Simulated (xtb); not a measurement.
# C5H11BN2 (B(IMe)H3) at GFN2-xTB

What is the solvation energy at fixed shape (ALPB, thf) of C5H11BN2 (B(IMe)H3) at GFN2-xTB? 

The results are computed with xtb 6.7.1 later snapshot.

1 further run of the same task is left out (set aside as unsound or not needed).

## Step 1: The molecule

The species is C5H11BN2 (19 atoms), meant as a singlet with charge 0. SMILES: `[H]B([H])([H])<-[c-]1n(C)cc[n+]1C`. Geometry: relaxed at GFN2-xTB.

Some bond lengths: B1–C2 1.594 Å, C2–N3 1.345 Å, N3–C4 1.436 Å, N3–C5 1.370 Å, C5–C6 1.354 Å, C2–N7 1.345 Å, C6–N7 1.368 Å, N7–C8 1.432 Å, C4–H9 1.090 Å, C4–H10 1.089 Å, C4–H11 1.090 Å, C5–H12 1.071 Å, C6–H13 1.071 Å, C8–H14 1.091 Å, C8–H15 1.088 Å, C8–H16 1.091 Å. Some angles: B1–C2–N3 129.5°, B1–C2–N7 124.4°, N3–C2–N7 106.1°, C2–N3–C4 125.0°, C2–N3–C5 109.9°, C4–N3–C5 125.0°, N3–C5–C6 107.0°, C5–C6–N7 106.8°, C2–N7–C6 110.1°, C2–N7–C8 123.8°.

## Step 2: The charge distribution at GFN2-xTB

The input, xtb.inp:

```
$chrg 0
$spin 0
$end
```

The input, struc.tmol:

```
$coord
     -0.051381653329     -0.102309772387     -3.634037823962  b
     -0.024906590323      0.034619782603     -0.625971778782  c
     -0.227088388396      2.056853503088      0.901720614888  n
     -0.519542403443      4.620153607575      0.062379859374  c
     -0.099267313327      1.308805416655      3.376505947698  c
      0.188500180931     -1.233594316894      3.375542187374  c
      0.229979669367     -1.981207766319      0.900322217555  n
      0.515044855267     -4.520300479150      0.007823466156  c
     -2.224528902126      4.798808315397     -1.080280836404  h
     -0.646324129145      5.864311493506      1.696596114689  h
      1.087915329947      5.169024560473     -1.104091385574  h
     -0.221343620977      2.614568374248      4.917539807807  h
      0.362581751532     -2.536976219571      4.913439102117  h
      2.190438242837     -4.652052184559     -1.187825150156  h
      0.682833637872     -5.806372490525      1.604245198979  h
     -1.110875502361     -5.036120122128     -1.151240052383  h
      1.948515504363     -1.000421010377     -4.241244622326  h
     -0.362619546054      1.944736052114     -4.532621493482  h
     -1.717931122636     -1.542545641010     -4.198763579045  h
$end
```

Launch:

```console
$ xtb struc.tmol --gfn 2 -I xtb.inp --esp > xtb.out 2> xtb.err
```

Log:

```text
* xtb version 6.7.1
[...]
          :  # basis functions                  43          :
[...]
          :  # electrons                        44          :
[...]
          :  Hamiltonian                  GFN2-xTB          :
[...]
          :  net charge                          0          :
          :  unpaired electrons                  0          :
[...]
   *** convergence criteria satisfied after 11 iterations ***
[...]
         ::                     SUMMARY                     ::
         :::::::::::::::::::::::::::::::::::::::::::::::::::::
         :: total energy             -23.406285796953 Eh    ::
         :: gradient norm              0.000259677298 Eh/a0 ::
         :: HOMO-LUMO gap              3.682687082323 eV    ::
         ::.................................................::
         :: SCC energy               -23.743218043776 Eh    ::
         :: -> isotropic ES            0.049256800127 Eh    ::
         :: -> anisotropic ES          0.011504636995 Eh    ::
         :: -> anisotropic XC          0.013201935164 Eh    ::
         :: -> dispersion             -0.015035299726 Eh    ::
         :: repulsion energy           0.336932246823 Eh    ::
         :: add. restraining           0.000000000000 Eh    ::
         :: total charge               0.000000000000 e     ::
         :::::::::::::::::::::::::::::::::::::::::::::::::::::
[...]
        22        2.0000           -0.3383752              -9.2077 (HOMO)
        23                         -0.2030390              -5.5250 (LUMO)
[...]
     #   Z          covCN         q      C6AA      α(0)
     1   5          3.676     0.116    20.456     7.336
     2   6          2.963     0.016    27.654     8.626
     3   7          2.886     0.013    21.019     6.809
     4   6          3.693    -0.055    21.750     6.673
     5   6          3.025    -0.025    28.599     8.772
     6   6          3.021    -0.025    28.602     8.773
     7   7          2.889     0.017    20.959     6.799
     8   6          3.694    -0.057    21.784     6.677
     9   1          0.924     0.078     2.004     2.214
    10   1          0.925     0.058     2.217     2.329
    11   1          0.924     0.077     2.009     2.217
    12   1          0.926     0.046     2.370     2.407
    13   1          0.926     0.047     2.364     2.404
    14   1          0.924     0.079     1.987     2.205
[...]
molecular dipole:
                 x           y           z       tot (Debye)
 q only:        0.031       0.051       1.979
   full:        0.042       0.046       2.454       6.238
molecular quadrupole (traceless):
[...]
          | TOTAL ENERGY              -23.406285796953 Eh   |
          | GRADIENT NORM               0.000259677298 Eh/α |
          | HOMO-LUMO GAP               3.682687082323 eV   |
           -------------------------------------------------
[...]
```

Standard error:

```text
normal termination of xtb
```

Wall time 1.4 s (1 thread of Arm Neoverse N1, shared host).

Atomic charges (e):

```
atom  Mulliken
  B1    +0.116
  C2    +0.016
  N3    +0.013
  C4    -0.055
  C5    -0.025
  C6    -0.025
  N7    +0.017
  C8    -0.057
  H9    +0.078
 H10    +0.058
 H11    +0.077
 H12    +0.046
 H13    +0.047
 H14    +0.079
 H15    +0.058
 H16    +0.080
 H17    -0.166
 H18    -0.189
 H19    -0.168
```

## Step 3: Energy and one-electron properties at GFN2-xTB (ALPB thf)

The input, coord:

```
$coord
     -0.051381653329     -0.102309772387     -3.634037823962  b
     -0.024906590323      0.034619782603     -0.625971778782  c
     -0.227088388396      2.056853503088      0.901720614888  n
     -0.519542403443      4.620153607575      0.062379859374  c
     -0.099267313327      1.308805416655      3.376505947698  c
      0.188500180931     -1.233594316894      3.375542187374  c
      0.229979669367     -1.981207766319      0.900322217555  n
      0.515044855267     -4.520300479150      0.007823466156  c
     -2.224528902126      4.798808315397     -1.080280836404  h
     -0.646324129145      5.864311493506      1.696596114689  h
      1.087915329947      5.169024560473     -1.104091385574  h
     -0.221343620977      2.614568374248      4.917539807807  h
      0.362581751532     -2.536976219571      4.913439102117  h
      2.190438242837     -4.652052184559     -1.187825150156  h
      0.682833637872     -5.806372490525      1.604245198979  h
     -1.110875502361     -5.036120122128     -1.151240052383  h
      1.948515504363     -1.000421010377     -4.241244622326  h
     -0.362619546054      1.944736052114     -4.532621493482  h
     -1.717931122636     -1.542545641010     -4.198763579045  h
$end
```

Launch:

```console
$ xtb coord --esp --alpb thf > xtb.out
```

Log:

```text
* xtb version 6.7.1
[...]
      * Solvation model:               ALPB
        Solvent                        thf
[...]
        Solvent mass                       7.2106E+01 g/mol
[...]
          :  # basis functions                  43          :
[...]
          :  # electrons                        44          :
[...]
          :  Hamiltonian                  GFN2-xTB          :
[...]
          :  net charge                          0          :
          :  unpaired electrons                  0          :
[...]
   *** convergence criteria satisfied after 11 iterations ***
[...]
         ::                     SUMMARY                     ::
         :::::::::::::::::::::::::::::::::::::::::::::::::::::
         :: total energy             -23.428156050337 Eh    ::
         :: w/o Gsasa/hb/shift       -23.413237094609 Eh    ::
         :: gradient norm              0.015486117465 Eh/a0 ::
         :: HOMO-LUMO gap              4.272583948854 eV    ::
         ::.................................................::
         :: SCC energy               -23.765088297159 Eh    ::
         :: -> isotropic ES            0.060153911834 Eh    ::
         :: -> anisotropic ES          0.010010046774 Eh    ::
         :: -> anisotropic XC          0.013404544966 Eh    ::
         :: -> dispersion             -0.015706652653 Eh    ::
         :: -> Gsolv                  -0.025517257310 Eh    ::
         ::    -> Gelec               -0.010598301583 Eh    ::
         ::    -> Gsasa               -0.014650166196 Eh    ::
         ::    -> Ghb                 -0.005593604975 Eh    ::
         ::    -> Gshift               0.005324815444 Eh    ::
[...]
        22        2.0000           -0.3641044              -9.9078 (HOMO)
        23                         -0.2070898              -5.6352 (LUMO)
[...]
     #   Z          covCN         q      C6AA      α(0)
     1   5          3.676     0.172    19.563     7.174
     2   6          2.963     0.011    27.766     8.643
     3   7          2.886     0.022    20.862     6.784
     4   6          3.693    -0.073    22.090     6.725
     5   6          3.025    -0.028    28.668     8.783
     6   6          3.021    -0.028    28.671     8.783
     7   7          2.889     0.025    20.810     6.775
     8   6          3.694    -0.073    22.076     6.722
     9   1          0.924     0.082     1.954     2.186
    10   1          0.925     0.083     1.951     2.184
    11   1          0.924     0.082     1.956     2.187
    12   1          0.926     0.075     2.034     2.230
    13   1          0.926     0.075     2.033     2.230
    14   1          0.924     0.082     1.954     2.186
[...]
          | TOTAL ENERGY              -23.428156050337 Eh   |
          | GRADIENT NORM               0.015486117465 Eh/α |
          | HOMO-LUMO GAP               4.272583948854 eV   |
           -------------------------------------------------
[...]
```

Standard error:

```text
normal termination of xtb
```

It took 1.4 s on 1 thread of Arm Neoverse N1, shared host.

Atomic charges (e):

```
atom  Mulliken
  B1    +0.172
  C2    +0.011
  N3    +0.022
  C4    -0.073
  C5    -0.028
  C6    -0.028
  N7    +0.025
  C8    -0.073
  H9    +0.082
 H10    +0.083
 H11    +0.082
 H12    +0.075
 H13    +0.075
 H14    +0.083
 H15    +0.082
 H16    +0.083
 H17    -0.222
 H18    -0.229
 H19    -0.222
```

## Step 4: What came out

At GFN2-xTB:

```
                                        quantity          value
                         gas phase: total energy   -23.40629 Eh
                        gas phase: dipole moment         6.24 D
                          gas phase: HOMO energy       -9.21 eV
                          gas phase: LUMO energy       -5.53 eV
                        gas phase: HOMO–LUMO gap        3.68 eV
                    gas phase: dispersion energy  -39.48 kJ/mol
       gas phase: mean polarisability (D4 model)     92.9 bohr³
                         ALPB, thf: total energy   -23.42816 Eh
                        ALPB, thf: dipole moment         7.66 D
                          ALPB, thf: HOMO energy       -9.91 eV
                          ALPB, thf: LUMO energy       -5.64 eV
                        ALPB, thf: HOMO–LUMO gap        4.27 eV
                    ALPB, thf: dispersion energy  -41.24 kJ/mol
           ALPB, thf: solvent term in the energy   -67.0 kJ/mol
       ALPB, thf: mean polarisability (D4 model)     94.8 bohr³
energy change from gas to solvent at fixed shape      -0.595 eV
```

The solvent model (ALPB, thf) lowers the energy by 0.60 eV (−57.4 kJ/mol) at the same shape. Mulliken charges (gas phase) run from -0.19 on H18 to +0.12 on B1.
